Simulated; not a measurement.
# TaAgO3: the cost of one run

Computed with an electronic-structure code (DFT PBE, scalar-relativistic, plane waves, PAW, unless a step's input says otherwise).

### Step 1. The starting structure

It takes space group Pm-3m (No. 221, cubic). The conventional cell has a = 3.999 Å, b = 3.999 Å, c = 3.999 Å, α = 90.00°, β = 90.00°, γ = 90.00°. Around Ta (site symmetry m-3m) lie 6 O at 2.00 Å. Ag (site symmetry m-3m) is surrounded by 12 O at 2.83 Å. O (site symmetry 4/mmm) has 2 Ta at 2.00 Å and 4 Ag at 2.83 Å as nearest neighbours.

As a file:

```cif
data_structure
_symmetry_space_group_name_H-M 'P 1'
_symmetry_Int_Tables_number 1
_cell_length_a 3.9994
_cell_length_b 3.9994
_cell_length_c 3.9994
_cell_angle_alpha 90.000
_cell_angle_beta 90.000
_cell_angle_gamma 90.000
_cell_volume 63.97
loop_
_atom_site_label
_atom_site_type_symbol
_atom_site_fract_x
_atom_site_fract_y
_atom_site_fract_z
_atom_site_occupancy
Ta1 Ta 0.00000 0.00000 0.00000 1
Ag1 Ag 0.50000 0.50000 0.50000 1
O1 O 0.00000 0.00000 0.50000 1
O2 O 0.00000 0.50000 0.00000 1
O3 O 0.50000 0.00000 0.00000 1
```

Source of the structure: the Materials Project (structure only).

(A quick probe on a coarse mesh, which set the mesh and smearing, is not shown.)

### Step 3. Relaxing cell and atoms

Input file input.yaml:

```yaml
crystal:
  lattice:
    - [3.99937, 0.0, 0.0]
    - [0.0, 3.99937, 0.0]
    - [0.0, 0.0, 3.99937]
  atoms:
    - { symbol: Ta, position: [0.0, 0.0, 0.0] }
    - { symbol: Ag, position: [0.5, 0.5, 0.5] }
    - { symbol: O, position: [0.0, 0.0, 0.5] }
    - { symbol: O, position: [0.0, 0.5, 0.0] }
    - { symbol: O, position: [0.5, 0.0, 0.0] }
basis:
  ecutwfc: 420
kpoints:
  mp_grid: { grid: [8, 8, 8] }
hamiltonian:
  xc: pbe
scf:
  occupations: { method: gaussian, width: 0.02 }
output:
  forces: true
  stress: true
  eigenvalues: true
  write_density: true
  write_potential: true
  elf: true
  volumetric_format: npy
relax:
  adjacent_minimum: "off"
  f_tol: 0.005
  max_steps: 80
  cell: { stress_tol: 0.05 }
```

Run with:

```
> dft run input.yaml --threads 4 --pin off --max-ram 9216MiB --backend cpu --events-out ev --progress --plain --runs-dir out
```

What time and memory should one allow on 4 threads of Arm Neoverse V2, shared host?

About 5 s, with a peak of 0.48 GiB.
